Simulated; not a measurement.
# H4S2Sn: energy of protonation at one site

Aim: the energy of protonation at one site, for H4S2Sn, run from a script.

All numbers are computed with an electronic-structure code, driven from Python. Level of theory: PBE0/def2-SVP.

### Step 1. Starting point

Bond lengths: S1–Sn2 2.400 Å, Sn2–S3 2.387 Å, S1–H4 1.444 Å, Sn2–H5 1.762 Å, Sn2–H6 1.759 Å, S3–H7 1.407 Å. Angles: S1–Sn2–S3 107.5°, S1–Sn2–H5 109.5°, S1–Sn2–H6 111.0°, S3–Sn2–H5 109.6°, S3–Sn2–H6 109.8°, H5–Sn2–H6 109.4°, Sn2–S1–H4 88.8°, Sn2–S3–H7 94.0°.

No structure file is read: the coordinates are typed or built in the script.

### Step 2. The script

The input, pa_h4s2sn.py:

```python
import dft as az
from ase import Atoms
import numpy as np

atoms = Atoms(["S", "Sn", "S", "H", "H", "H", "H"], positions=[
    (-1.5339, -1.0268, -0.845),
    (0.0343, 0.4278, 0.2434),
    (1.6836, -0.9457, 1.2878),
    (-2.2437, 0.1402, -1.3125),
    (0.8018, 1.4657, -0.9558),
    (-0.7657, 1.4232, 1.4535),
    (2.0848, -1.5525, 0.083),
])
geometry = az.Crystal.molecule_from_ase(atoms)

job = geometry.calculation()
job = job.basis(gaussian="def2-SVP")
job = job.functional("pbe0")
symbols = [site.symbol for site in geometry.cartesian_sites]
start = np.array([site.position_ang for site in geometry.cartesian_sites], dtype=float)
report = job.relax(force_tolerance=0.01, max_steps=100).run(threads=1, pin="off").report
end = np.array(report["positions_ang"])

away = sum((end[2] - end[j]) / np.linalg.norm(end[2] - end[j]) for j in [1, 6]) + np.array([0.15, 0.1, -0.2])
proton = end[2] + 1.4 * away / np.linalg.norm(away)
acid = az.Crystal.molecule()
for symbol, place in zip(symbols, end):
    acid = acid.atom(symbol, place.tolist())
acid = acid.atom("H", proton.tolist())
protonated = (
    acid.calculation()
    .basis(gaussian="def2-SVP")
    .functional("pbe0")
    .charge(1)
    .relax(force_tolerance=0.01, max_steps=80)
)
after = protonated.run(threads=1, pin="off").report
xyz = np.array(after["positions_ang"])
reach = np.linalg.norm(xyz[:-1] - xyz[-1], axis=1)
print(f"base {report['free_energy_ev']:.5f} eV, protonated {after['free_energy_ev']:.5f} eV")
print(f"the proton ends {reach.min():.3f} A from {symbols[reach.argmin()]}{reach.argmin()}")
print(f"electronic proton affinity {23.060548 * (report['free_energy_ev'] - after['free_energy_ev']):.1f} kcal/mol")
```

### Step 3. What the engine is handed

The package turns the script's settings into the engine's input (first run):

```yaml
crystal:
  periodic: [false, false, false]
  atoms:
    - { symbol: S, position_ang: [-1.5339, -1.0268, -0.845] }
    - { symbol: Sn, position_ang: [0.0343, 0.4278, 0.2434] }
    - { symbol: S, position_ang: [1.6836, -0.9457, 1.2878] }
    - { symbol: H, position_ang: [-2.2437, 0.1402, -1.3125] }
    - { symbol: H, position_ang: [0.8018, 1.4657, -0.9558] }
    - { symbol: H, position_ang: [-0.7657, 1.4232, 1.4535] }
    - { symbol: H, position_ang: [2.0848, -1.5525, 0.083] }
basis:
  gaussian:
    orbitals: def2-SVP
hamiltonian:
  xc: pbe0
relax:
  f_tol: 0.01
  max_steps: 100
```

### Step 4. Launch

Command:

```sh
> python pa_h4s2sn.py
```

Standard output:

```text
base -27554.01442 eV, protonated -27562.61484 eV
the proton ends 1.357 A from S2
electronic proton affinity 198.3 kcal/mol
```

Run time: 3.9 min. Hardware: 1 thread of Arm Neoverse V1, shared host; peak memory 0.24 GiB.

### Step 5. What changed from run to run

The engine's inputs for the other runs:

Run 2, against run 1:

```diff
@@ -4,7 +4,8 @@
-    - { symbol: S, position_ang: [-1.5339, -1.0268, -0.845] }
-    - { symbol: Sn, position_ang: [0.0343, 0.4278, 0.2434] }
-    - { symbol: S, position_ang: [1.6836, -0.9457, 1.2878] }
-    - { symbol: H, position_ang: [-2.2437, 0.1402, -1.3125] }
-    - { symbol: H, position_ang: [0.8018, 1.4657, -0.9558] }
-    - { symbol: H, position_ang: [-0.7657, 1.4232, 1.4535] }
-    - { symbol: H, position_ang: [2.0848, -1.5525, 0.083] }
+    - { symbol: S, position_ang: [-2.0601143874086953, -0.44775911120086276, -0.5315440344289465] }
+    - { symbol: Sn, position_ang: [-0.04966305872135164, 0.5713291632843484, 0.3610045508076494] }
+    - { symbol: S, position_ang: [1.589390595717932, -1.0565912316288026, 1.0957591294111275] }
+    - { symbol: H, position_ang: [-1.5016567619311418, -0.712188348538009, -1.7334276695030364] }
+    - { symbol: H, position_ang: [0.6482045788446786, 1.561292078991389, -0.8494377954693934] }
+    - { symbol: H, position_ang: [-0.5334567912311303, 1.3972595630613127, 1.7721323854365971] }
+    - { symbol: H, position_ang: [1.968495824729709, -1.3814421139693753, -0.16008656625399675] }
+    - { symbol: H, position_ang: [2.2187431550970045, -1.4385857715335004, 2.2865553031898345] }
@@ -15,0 +17 @@
+total_charge: 1.0
@@ -18 +20 @@
-  max_steps: 100
+  max_steps: 80
```

### Step 6. What the script built

Run 2 starts from these 8 atoms:

```xyz
8

S    -2.060   -0.448   -0.532
Sn   -0.050    0.571    0.361
S     1.589   -1.057    1.096
H    -1.502   -0.712   -1.733
H     0.648    1.561   -0.849
H    -0.533    1.397    1.772
H     1.968   -1.381   -0.160
H     2.219   -1.439    2.287
```

### Step 7. The engine's runs

One row for each of the 2 runs:

```csv
run,system,relax.max_steps,energy (eV),SCF cycles in all,CPU time (s)
1,H4S2Sn,100,-27554.0144,261,120
2,"H5S2Sn, charge +1",80,-27562.6148,200,110
```

Totals carry meaning only in balanced differences at one level of theory.

### Step 8. The relaxation of run 1, step by step

Step by step:

| step | E - E(step 1) (eV) | largest force component (eV/Å) |
| --- | --- | --- |
| 1 | 0.0000 | 1.6152 |
| 2 | -0.1279 | 0.7745 |
| 3 | -0.1817 | 0.3589 |
| 4 | -0.1871 | 0.2412 |
| 5 | -0.1916 | 0.0423 |
| 6 | -0.1948 | 0.1623 |
| 7 | -0.1985 | 0.0187 |
| 8 | -0.1840 | 0.6684 |
| 9 | -0.2010 | 0.0384 |
| 10 | -0.2003 | 0.2662 |
| 11 | -0.2024 | 0.0401 |
| 12 | -0.2037 | 0.0669 |
| 13 | -0.2046 | 0.1684 |
| 14 | -0.2055 | 0.1831 |
| 15 | -0.2101 | 0.0116 |
| 16 | -0.2124 | 0.0143 |
| 17 | -0.1771 | 1.2118 |
| 18 | -0.2135 | 0.0830 |
| 19 | -0.2117 | 0.3594 |
| 20 | -0.2149 | 0.0138 |
| 21 | -0.2154 | 0.1174 |
| 22 | -0.2157 | 0.1114 |
| 23 | -0.2172 | 0.0052 |
| 24 | -0.2014 | 0.7674 |
| 25 | -0.2173 | 0.1804 |
| 26 | -0.2168 | 0.1529 |
| 27 | -0.2183 | 0.0545 |
| 28 | -0.2188 | 0.0036 |
| 29 | -0.2185 | 0.1255 |
| 30 | -0.2191 | 0.0161 |
| 31 | -0.2191 | 0.0574 |
| 32 | -0.2192 | 0.0565 |
| 33 | -0.2194 | 0.0013 |
| 34 | -0.2194 | 0.0056 |

Step 1 is the start. Steps 8, 10, 17, 19, 24, 26, 29 were tried and not accepted.

Before: Bond lengths: S1–Sn2 2.400 Å, Sn2–S3 2.387 Å, S1–H4 1.444 Å, Sn2–H5 1.762 Å, Sn2–H6 1.759 Å, S3–H7 1.407 Å. Angles: S1–Sn2–S3 107.5°, S1–Sn2–H5 109.5°, S1–Sn2–H6 111.0°, S3–Sn2–H5 109.6°, S3–Sn2–H6 109.8°, H5–Sn2–H6 109.4°, Sn2–S1–H4 88.8°, Sn2–S3–H7 94.0°.

After: Bond lengths: S1–Sn2 2.424 Å, Sn2–S3 2.424 Å, S1–H4 1.351 Å, Sn2–H5 1.712 Å, Sn2–H6 1.705 Å, S3–H7 1.351 Å. Angles: S1–Sn2–S3 113.0°, S1–Sn2–H5 108.7°, S1–Sn2–H6 105.8°, S3–Sn2–H5 109.1°, S3–Sn2–H6 105.4°, H5–Sn2–H6 114.9°, Sn2–S1–H4 93.8°, Sn2–S3–H7 94.0°.

### Step 9. How the relaxation of run 2 went

Step by step:

```csv
step,energy from step 1 (eV),largest force component (eV/Å)
1,0.0000,2.5356
2,-0.7491,0.9463
3,-1.1357,1.2032
4,-1.3386,1.3653
5,-1.4216,0.8250
6,-1.4240,0.7577
7,-1.5019,0.2142
8,-1.5065,0.1311
9,-1.5075,0.0587
10,-1.5098,0.0215
11,-1.5104,0.0537
12,-1.5113,0.0314
13,-1.5117,0.1304
14,-1.5121,0.0979
15,-1.5126,0.0202
16,-1.5130,0.0480
17,-1.5133,0.0671
18,-1.5135,0.0703
19,-1.5137,0.0374
20,-1.5136,0.0312
21,-1.5137,0.0234
22,-1.5139,0.0037
23,-1.5140,0.0144
24,-1.5140,0.0435
25,-1.5140,0.0247
26,-1.5141,0.0084
```

Step 1 is the start. Step 20 was tried and not accepted.

Before: Bond lengths: S1–Sn2 2.424 Å, Sn2–S3 2.424 Å, S1–H4 1.351 Å, Sn2–H5 1.712 Å, Sn2–H6 1.705 Å, S3–H7 1.351 Å, S3–H8 1.400 Å. Angles: S1–Sn2–S3 113.0°, S1–Sn2–H5 108.7°, S1–Sn2–H6 105.8°, S3–Sn2–H5 109.1°, S3–Sn2–H6 105.4°, H5–Sn2–H6 114.9°, Sn2–S1–H4 93.8°, Sn2–S3–H7 94.0°, Sn2–S3–H8 138.2°, H7–S3–H8 126.8°.

After: Bond lengths: S1–Sn2 2.362 Å, Sn2–S3 2.711 Å, S1–H4 1.355 Å, Sn2–H5 1.696 Å, Sn2–H6 1.692 Å, S3–H7 1.356 Å, S3–H8 1.357 Å. Angles: S1–Sn2–S3 100.5°, S1–Sn2–H5 117.3°, S1–Sn2–H6 114.0°, S3–Sn2–H5 99.8°, S3–Sn2–H6 94.6°, H5–Sn2–H6 122.6°, Sn2–S1–H4 94.0°, Sn2–S3–H7 98.7°, Sn2–S3–H8 100.7°, H7–S3–H8 94.0°.

### Step 10. Results

| quantity | value |
| --- | --- |
| electronic proton affinity | 198.3 kcal/mol |
| runs compared | 2 |
| moves of the relaxation of run 1 | 26 |
| energy gained in run 1 | 0.219 eV |
| last largest force component of run 1 | 0.0056 eV/Å |
| moves of the relaxation of run 2 | 24 |
| energy gained in run 2 | 1.514 eV |
| last largest force component of run 2 | 0.0084 eV/Å |

Run 1: The relaxation took 26 moves; the largest shift is 1.206 Å, of atom 4 (H). So large a move can change the bonding: the results belong to the relaxed structure. Run 2: After 24 moves the largest shift is 1.201 Å, of atom 8 (H). So large a move can change the bonding: the results belong to the relaxed structure. Caveats:
- The proton is put on one chosen atom, which needn't be the most basic site, so the molecule's proton affinity can be higher; the ends are stationary points, not checked by frequencies, and zero-point and thermal terms count only where printed.
- def2 sets replace the cores of elements past krypton by effective core potentials.
